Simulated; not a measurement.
# BFH₃NSi, SMILES FB1N[SiH2]1: a rigid scan of one bond length

Computed with an electronic-structure code, Python API.

Notebook, run cell by cell (the value of a cell's last expression is shown):

```python
import dft as az
import numpy as np
```

```python
GEOMETRY = """
F    -1.11220   -2.21420    0.77120
B    -0.36760   -1.04150    0.34330
N     0.71800   -0.45720   -0.55230
Si   -0.18190    0.90820   -0.14760
H     1.60310   -0.40040    0.04680
H    -1.05570    1.33590   -1.30470
H     0.45770    1.80120    0.79760
"""
```

```python
geometry = az.Crystal.molecule()
for line in GEOMETRY.strip().splitlines():
    symbol, *xyz = line.split()
    geometry = geometry.atom(symbol, [float(v) for v in xyz])

symbols = [site.symbol for site in geometry.cartesian_sites]
start = np.array([site.position_ang for site in geometry.cartesian_sites])
axis = (start[6] - start[3]) / np.linalg.norm(start[6] - start[3])
moving = [6]
lengths, energies = [1.23, 1.33, 1.45, 1.59, 1.81, 2.17, 2.61, 3.19], []
for length in lengths:
    xyz = start.copy()
    xyz[moving] += (length - np.linalg.norm(start[6] - start[3])) * axis
    point = az.Crystal.molecule()
    for symbol, place in zip(symbols, xyz):
        point = point.atom(symbol, place.tolist())
    setup = (
        point.calculation()
        .basis(gaussian="def2-SVP")
        .functional("PBE0", dispersion="d4")
        .scf(lower_state_search="standard")
    )
    summary = setup.run(threads=1).report
    energies.append(summary["free_energy_ev"])
    print(f"r = {length:6.3f} A  E = {energies[-1]:.5f} eV  <S^2> = {abs(summary['mean_field']['state']['spin_squared']):.3f}")
```

    r =  1.230 A  E = -12793.20503 eV  <S^2> = 0.000
    r =  1.330 A  E = -12793.81630 eV  <S^2> = 0.000
    r =  1.450 A  E = -12794.08845 eV  <S^2> = 0.000
    r =  1.590 A  E = -12794.01725 eV  <S^2> = 0.000
    r =  1.810 A  E = -12793.49588 eV  <S^2> = 0.000
    r =  2.170 A  E = -12792.31448 eV  <S^2> = 0.000
    r =  2.610 A  E = -12790.99544 eV  <S^2> = 0.000
    r =  3.190 A  E = -12789.76105 eV  <S^2> = 0.000

```python
print("energy above the lowest point (eV):", [round(e - min(energies), 3) for e in energies])
```

    energy above the lowest point (eV): [0.883, 0.272, 0.0, 0.071, 0.593, 1.774, 3.093, 4.327]

The settings weren't tested for convergence. The rest of the molecule is held rigid at a force-field or estimated start geometry, and the basis set is modest; single-reference methods fail as a bond breaks. The orbitals are restricted, so S² is zero by construction. Toward dissociation an unrestricted state can lie under the restricted one, by tenths of an eV for polar bonds under a functional and by 1 to 2 eV or more for others. Run time: 12 s on 1 thread of Arm Neoverse V1 (shared host), peak memory 0.19 GiB.
